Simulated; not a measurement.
# BH10N3Si: two geometries relaxed, part 2 of 3

Are the two ends of the reaction (ligand exchange) separate minima, and which lies lower? Each is relaxed from a guess. Meant to form: B1–Si11, H15–N2; to break: B1–N2, H15–Si11. The start is a guess near the saddle point, from which both ends are pulled out.

RHF/def2-SVP.

**4. Pulling towards end B**

Springs on the bonds that form and break draw the guess towards this end; the thresholds are loose.

input.yaml

```yaml
crystal:
  periodic: [false, false, false]
  atoms:
    - { symbol: B, position_ang: [0.0, 0.0, 0.0] }
    - { symbol: "N", position_ang: [0.0, 0.0, 1.9] }
    - { symbol: H, position_ang: [-0.877, -0.2713, 2.43] }
    - { symbol: H, position_ang: [0.877, 0.2713, 2.43] }
    - { symbol: "N", position_ang: [1.3423, 0.0, -0.775] }
    - { symbol: H, position_ang: [1.8089, -0.9179, -1.0268] }
    - { symbol: H, position_ang: [1.7937, 0.9179, -1.0532] }
    - { symbol: "N", position_ang: [-1.3423, 0.0, -0.775] }
    - { symbol: H, position_ang: [-2.0112, -0.8164, -0.6764] }
    - { symbol: H, position_ang: [-1.5914, 0.8164, -1.4036] }
    - { symbol: Si, position_ang: [-0.6546, 2.0324, 0.7095] }
    - { symbol: H, position_ang: [-1.9991, 2.3119, 0.2137] }
    - { symbol: H, position_ang: [-0.6593, 2.0609, 2.1692] }
    - { symbol: H, position_ang: [0.2691, 3.045, 0.2066] }
    - { symbol: H, position_ang: [-0.3499, 1.0863, 1.7779] }
basis:
  gaussian: { orbitals: def2-SVP }
hamiltonian:
  xc: hf
relax:
  f_tol: 0.15
  max_steps: 25
  restrain:
    - { distance: [0, 10], at: 1.95, k: 30.0 }
    - { distance: [14, 1], at: 1.06, k: 30.0 }
    - { distance: [0, 1], at: 2.75, k: 30.0 }
    - { distance: [14, 10], at: 2.66, k: 30.0 }
```

Run with:

```sh
$ dft run input.yaml --threads 2 --pin off --max-ram 3072MiB --backend cpu --events-out ev --progress --plain --runs-dir out
```

Standard output:

```text
Warning: RAYON_NUM_THREADS=2 ignored (pool sized by the plan → 2); use --threads N
The last accepted step is kept in <dir> (removed where the run ends without a failure and the disk answers)
Engine: dft, x86_64-unknown-linux-gnu
Functional definition: HF
  exchange = exact_x
  correlation = 0
1371 factors; integrals over basis functions are off by at most 5.9e-4 eV
mean field evaluation 1: about -13118.6748 eV, gradient 4.5e1 eV
mean field evaluation 2: about -13118.8259 eV, gradient 4.5e1 eV
mean field evaluation 4: about -13124.0726 eV, gradient 4.1e0 eV
mean field evaluation 8: about -13124.1807 eV, gradient 5.0e-1 eV
mean field -13124.18406524 eV, -482.3048685063 hartree, gradient 2.6e-5 eV, S^2 0.000000; 0 other end points of the search recorded, 0 dependent functions left out
the calculation of the forces begins
reference -13124.18406524 eV, -482.3048685063 hartree; 25, 25 occupied and 99, 99 virtual orbitals, 1371 factors
relax step   1: F+E_penalty+E_count = -13124.18406524 eV  Δ(F+E_penalty+E_count) = +0.000e0 eV  max|allowed force component| = 7.271e0 eV/Å  E_restraint = 33.92996719 eV  max|allowed force component, restraints' pulls added| = 3.648e1 eV/Å  Δτ_max = 0.0000 Å  (38 SCF iters, accepted)
  distance B 0 - Si 10 = 2.2500 Å
  distance H 14 - N 1 = 1.1478 Å
  distance B 0 - N 1 = 1.9000 Å
  distance H 14 - Si 10 = 1.4593 Å
these checks for a lower state are left out or cut short: starts, cluster_reference, orbital_swaps, neighbouring_geometries, increment
1371 factors; integrals over basis functions are off by at most 8.0e-4 eV
mean field evaluation 16: about -13126.6179 eV, gradient 7.0e-1 eV
mean field -13126.80282540 eV, -482.4011061668 hartree, gradient 6.3e-5 eV, S^2 0.000000; 0 other end points of the search recorded, 0 dependent functions left out
the calculation of the forces begins
reference -13126.80282540 eV, -482.4011061668 hartree; 25, 25 occupied and 99, 99 virtual orbitals, 1371 factors
relax step   2: F+E_penalty+E_count = -13126.80282540 eV  Δ(F+E_penalty+E_count) = -2.619e0 eV  max|allowed force component| = 4.911e0 eV/Å  E_restraint = 17.29724719 eV  max|allowed force component, restraints' pulls added| = 2.177e1 eV/Å  Δτ_max = 0.1949 Å  (34 SCF iters, accepted)
  distance B 0 - Si 10 = 2.1934 Å
  distance H 14 - N 1 = 1.0471 Å
  distance B 0 - N 1 = 2.1450 Å
  distance H 14 - Si 10 = 1.8070 Å
these checks for a lower state are left out or cut short: starts, cluster_reference, orbital_swaps, neighbouring_geometries, increment
1371 factors; integrals over basis functions are off by at most 9.9e-4 eV
mean field -13127.60072803 eV, -482.4304285478 hartree, gradient 4.5e-5 eV, S^2 0.000000; 0 other end points of the search recorded, 0 dependent functions left out
the calculation of the forces begins
reference -13127.60072803 eV, -482.4304285478 hartree; 25, 25 occupied and 99, 99 virtual orbitals, 1371 factors
relax step   3: F+E_penalty+E_count = -13127.60072803 eV  Δ(F+E_penalty+E_count) = -7.979e-1 eV  max|allowed force component| = 3.008e0 eV/Å  E_restraint = 6.51292304 eV  max|allowed force component, restraints' pulls added| = 1.139e1 eV/Å  Δτ_max = 0.1947 Å  (34 SCF iters, accepted)
  distance B 0 - Si 10 = 2.1045 Å
  distance H 14 - N 1 = 0.9698 Å
  distance B 0 - N 1 = 2.3974 Å
  distance H 14 - Si 10 = 2.1329 Å
these checks for a lower state are left out or cut short: starts, cluster_reference, orbital_swaps, neighbouring_geometries, increment
1371 factors; integrals over basis functions are off by at most 1.1e-3 eV
mean field evaluation 32: about -13128.4709 eV, gradient 1.9e-3 eV
mean field -13128.47088494 eV, -482.4624062244 hartree, gradient 4.6e-5 eV, S^2 0.000000; 0 other end points of the search recorded, 0 dependent functions left out
the calculation of the forces begins
reference -13128.47088494 eV, -482.4624062244 hartree; 25, 25 occupied and 99, 99 virtual orbitals, 1371 factors
relax step   4: F+E_penalty+E_count = -13128.47088494 eV  Δ(F+E_penalty+E_count) = -8.702e-1 eV  max|allowed force component| = 3.941e0 eV/Å  E_restraint = 1.11725138 eV  max|allowed force component, restraints' pulls added| = 4.741e0 eV/Å  Δτ_max = 0.1938 Å  (33 SCF iters, accepted)
  distance B 0 - Si 10 = 2.0168 Å
  distance H 14 - N 1 = 0.9956 Å
  distance B 0 - N 1 = 2.6428 Å
  distance H 14 - Si 10 = 2.4268 Å
these checks for a lower state are left out or cut short: starts, cluster_reference, orbital_swaps, neighbouring_geometries, increment
1371 factors; integrals over basis functions are off by at most 1.0e-3 eV
mean field -13130.21595703 eV, -482.5265364408 hartree, gradient 4.7e-5 eV, S^2 0.000000; 0 other end points of the search recorded, 0 dependent functions left out
the calculation of the forces begins
reference -13130.21595703 eV, -482.5265364408 hartree; 25, 25 occupied and 99, 99 virtual orbitals, 1371 factors
relax step   5: F+E_penalty+E_count = -13130.21595703 eV  Δ(F+E_penalty+E_count) = -1.745e0 eV  max|allowed force component| = 2.872e0 eV/Å  E_restraint = 0.09933875 eV  max|allowed force component, restraints' pulls added| = 2.006e0 eV/Å  Δτ_max = 0.1949 Å  (32 SCF iters, accepted)
  distance B 0 - Si 10 = 1.9955 Å
  distance H 14 - N 1 = 1.0321 Å
  distance B 0 - N 1 = 2.7348 Å
  distance H 14 - Si 10 = 2.6005 Å
these checks for a lower state are left out or cut short: starts, cluster_reference, orbital_swaps, neighbouring_geometries, increment
1371 factors; integrals over basis functions are off by at most 7.3e-4 eV
mean field -13131.37187519 eV, -482.5690156495 hartree, gradient 4.4e-5 eV, S^2 0.000000; 0 other end points of the search recorded, 0 dependent functions left out
the calculation of the forces begins
reference -13131.37187519 eV, -482.5690156495 hartree; 25, 25 occupied and 99, 99 virtual orbitals, 1371 factors
relax step   6: F+E_penalty+E_count = -13131.37187519 eV  Δ(F+E_penalty+E_count) = -1.156e0 eV  max|allowed force component| = 2.418e0 eV/Å  E_restraint = 0.03845239 eV  max|allowed force component, restraints' pulls added| = 2.105e0 eV/Å  Δτ_max = 0.1953 Å  (32 SCF iters, accepted)
  distance B 0 - Si 10 = 1.9947 Å
  distance H 14 - N 1 = 1.0454 Å
  distance B 0 - N 1 = 2.7560 Å
  distance H 14 - Si 10 = 2.6777 Å
these checks for a lower state are left out or cut short: starts, cluster_reference, orbital_swaps, neighbouring_geometries, increment
1371 factors; integrals over basis functions are off by at most 7.2e-4 eV
mean field -13131.92265126 eV, -482.5892562970 hartree, gradient 4.6e-5 eV, S^2 0.000000; 0 other end points of the search recorded, 0 dependent functions left out
the calculation of the forces begins
reference -13131.92265126 eV, -482.5892562970 hartree; 25, 25 occupied and 99, 99 virtual orbitals, 1371 factors
relax step   7: F+E_penalty+E_count = -13131.92265126 eV  Δ(F+E_penalty+E_count) = -5.508e-1 eV  max|allowed force component| = 1.531e0 eV/Å  E_restraint = 0.03799388 eV  max|allowed force component, restraints' pulls added| = 1.262e0 eV/Å  Δτ_max = 0.1925 Å  (32 SCF iters, accepted)
  distance B 0 - Si 10 = 1.9935 Å
  distance H 14 - N 1 = 1.0364 Å
  distance B 0 - N 1 = 2.7545 Å
  distance H 14 - Si 10 = 2.6680 Å
these checks for a lower state are left out or cut short: starts, cluster_reference, orbital_swaps, neighbouring_geometries, increment
1371 factors; integrals over basis functions are off by at most 7.5e-4 eV
mean field -13132.21344732 eV, -482.5999428549 hartree, gradient 4.4e-5 eV, S^2 0.000000; 0 other end points of the search recorded, 0 dependent functions left out
the calculation of the forces begins
reference -13132.21344732 eV, -482.5999428549 hartree; 25, 25 occupied and 99, 99 virtual orbitals, 1371 factors
relax step   8: F+E_penalty+E_count = -13132.21344732 eV  Δ(F+E_penalty+E_count) = -2.908e-1 eV  max|allowed force component| = 1.523e0 eV/Å  E_restraint = 0.04685875 eV  max|allowed force component, restraints' pulls added| = 1.523e0 eV/Å  Δτ_max = 0.1948 Å  (32 SCF iters, accepted)
  distance B 0 - Si 10 = 1.9856 Å
  distance H 14 - N 1 = 1.0300 Å
  distance B 0 - N 1 = 2.7702 Å
  distance H 14 - Si 10 = 2.6834 Å
these checks for a lower state are left out or cut short: starts, cluster_reference, orbital_swaps, neighbouring_geometries, increment
1371 factors; integrals over basis functions are off by at most 7.5e-4 eV
mean field evaluation 64: about -13132.0015 eV, gradient 9.4e0 eV
mean field -13132.44288843 eV, -482.6083746603 hartree, gradient 4.6e-5 eV, S^2 0.000000; 0 other end points of the search recorded, 0 dependent functions left out
the calculation of the forces begins
reference -13132.44288843 eV, -482.6083746603 hartree; 25, 25 occupied and 99, 99 virtual orbitals, 1371 factors
relax step   9: F+E_penalty+E_count = -13132.44288843 eV  Δ(F+E_penalty+E_count) = -2.294e-1 eV  max|allowed force component| = 1.373e0 eV/Å  E_restraint = 0.04229279 eV  max|allowed force component, restraints' pulls added| = 6.121e-1 eV/Å  Δτ_max = 0.2000 Å  (31 SCF iters, accepted)
  distance B 0 - Si 10 = 1.9865 Å
  distance H 14 - N 1 = 1.0288 Å
  distance B 0 - N 1 = 2.7643 Å
  distance H 14 - Si 10 = 2.6774 Å
these checks for a lower state are left out or cut short: starts, cluster_reference, orbital_swaps, neighbouring_geometries, increment
1371 factors; integrals over basis functions are off by at most 7.5e-4 eV
mean field -13132.54457321 eV, -482.6121115070 hartree, gradient 4.6e-5 eV, S^2 0.000000; 0 other end points of the search recorded, 0 dependent functions left out
the calculation of the forces begins
reference -13132.54457321 eV, -482.6121115070 hartree; 25, 25 occupied and 99, 99 virtual orbitals, 1371 factors
relax step  10: F+E_penalty+E_count = -13132.54457321 eV  Δ(F+E_penalty+E_count) = -1.017e-1 eV  max|allowed force component| = 1.321e0 eV/Å  E_restraint = 0.04319807 eV  max|allowed force component, restraints' pulls added| = 3.823e-1 eV/Å  Δτ_max = 0.2000 Å  (31 SCF iters, accepted)
  distance B 0 - Si 10 = 1.9880 Å
  distance H 14 - N 1 = 1.0275 Å
  distance B 0 - N 1 = 2.7643 Å
  distance H 14 - Si 10 = 2.6731 Å
these checks for a lower state are left out or cut short: starts, cluster_reference, orbital_swaps, neighbouring_geometries, increment
1371 factors; integrals over basis functions are off by at most 7.4e-4 eV
mean field -13132.57526022 eV, -482.6132392340 hartree, gradient 4.4e-5 eV, S^2 0.000000; 0 other end points of the search recorded, 0 dependent functions left out
the calculation of the forces begins
reference -13132.57526022 eV, -482.6132392340 hartree; 25, 25 occupied and 99, 99 virtual orbitals, 1371 factors
relax step  11: F+E_penalty+E_count = -13132.57526022 eV  Δ(F+E_penalty+E_count) = -3.069e-2 eV  max|allowed force component| = 1.267e0 eV/Å  E_restraint = 0.04357041 eV  max|allowed force component, restraints' pulls added| = 1.088e-1 eV/Å  Δτ_max = 0.1706 Å  (32 SCF iters, accepted)
  distance B 0 - Si 10 = 1.9882 Å
  distance H 14 - N 1 = 1.0266 Å
  distance B 0 - N 1 = 2.7634 Å
  distance H 14 - Si 10 = 2.6723 Å
1371 factors; integrals over basis functions are off by at most 7.4e-4 eV
mean field evaluation 96: about -13132.5753 eV, gradient 1.5e-3 eV
mean field -13132.57526022 eV, -482.6132392340 hartree, gradient 4.4e-5 eV, S^2 0.000000; 1 other end points of the search recorded, 0 dependent functions left out
the calculation of the forces begins
reference -13132.57526022 eV, -482.6132392340 hartree; 25, 25 occupied and 99, 99 virtual orbitals, 1371 factors
Total energy: -13132.57526022 eV, -482.6132392340 hartree
Atom 0 at    -0.188868     0.625302    -0.420122 Å, force     0.130030    -0.829592    -0.868231 eV/Å
Atom 1 at    -0.051483    -0.257297     2.194975 Å, force    -0.311147     0.826254     0.474784 eV/Å
Atom 2 at    -0.724695    -0.847450     2.653167 Å, force    -0.013764    -0.001270    -0.002086 eV/Å
Atom 3 at     0.807060    -0.324439     2.715230 Å, force     0.001123    -0.005620     0.005176 eV/Å
Atom 4 at     1.127621     0.232831    -0.776460 Å, force    -0.064088    -0.037542    -0.009809 eV/Å
Atom 5 at     1.336986    -0.691230    -1.094757 Å, force     0.013322    -0.009419     0.002925 eV/Å
Atom 6 at     1.938848     0.737120    -0.494516 Å, force     0.033072     0.019845     0.015358 eV/Å
Atom 7 at    -1.313219    -0.150110    -0.807795 Å, force     0.108813    -0.053860     0.010440 eV/Å
Atom 8 at    -1.233017    -1.084611    -1.154682 Å, force    -0.010688     0.024538     0.000779 eV/Å
Atom 9 at    -2.254420     0.125639    -0.634486 Å, force    -0.027083    -0.009576     0.018832 eV/Å
Atom 10 at    -0.531379     2.457851     0.270750 Å, force    -0.204996     1.266809     0.147219 eV/Å
Atom 11 at    -1.910174     2.915023    -0.076912 Å, force     0.000504    -0.004784     0.020846 eV/Å
Atom 12 at    -0.426566     2.611424     1.750670 Å, force    -0.000208     0.022456     0.012198 eV/Å
Atom 13 at     0.408109     3.475080    -0.285694 Å, force     0.005256    -0.023033    -0.016662 eV/Å
Atom 14 at    -0.378604     0.711367     2.287531 Å, force     0.339856    -1.185206     0.188231 eV/Å
Dipole moment:     0.067204    -0.516640     0.317864 e Å
```

Run time: 24 s. Hardware: 2 threads of Intel Xeon at 2.80GHz (Skylake/Cascade Lake), shared host; peak memory 0.3 GiB.

Step by step:

```csv
step,energy from step 1 (eV),largest force component (eV/Å)
1,0.0000,7.2706
2,-2.6188,4.9109
3,-3.4167,3.0079
4,-4.2868,3.9410
5,-6.0319,2.8723
6,-7.1878,2.4180
7,-7.7386,1.5308
8,-8.0294,1.5227
9,-8.2588,1.3726
10,-8.3605,1.3213
11,-8.3912,1.2668
```

Step 1 is the start. Energies and forces in the table leave out the springs, which the log lists apart; the run stops on the force with the springs' pull added.

After: Bond lengths: N2–H3 1.006 Å, N2–H4 1.006 Å, B1–N5 1.419 Å, N5–H6 1.000 Å, N5–H7 0.996 Å, B1–N8 1.420 Å, N8–H9 1.000 Å, N8–H10 0.996 Å, B1–Si11 1.988 Å, Si11–H12 1.494 Å, Si11–H13 1.492 Å, Si11–H14 1.492 Å, N2–H15 1.027 Å. Angles (14 of 18 angles, heavy atoms first): N5–B1–N8 121.0°, N5–B1–Si11 120.1°, N8–B1–Si11 117.5°, B1–N5–H6 122.0°, B1–N5–H7 123.0°, B1–N8–H9 122.8°, B1–N8–H10 123.3°, B1–Si11–H12 111.1°, B1–Si11–H13 115.3°, B1–Si11–H14 113.0°, H3–N2–H4 107.2°, H3–N2–H15 107.4°, H4–N2–H15 106.8°, H6–N5–H7 112.8°.

Pairs that crossed the distance rule for bonds on the way: moved apart Si11–H15.

(Part 2 of 3 ends here.)
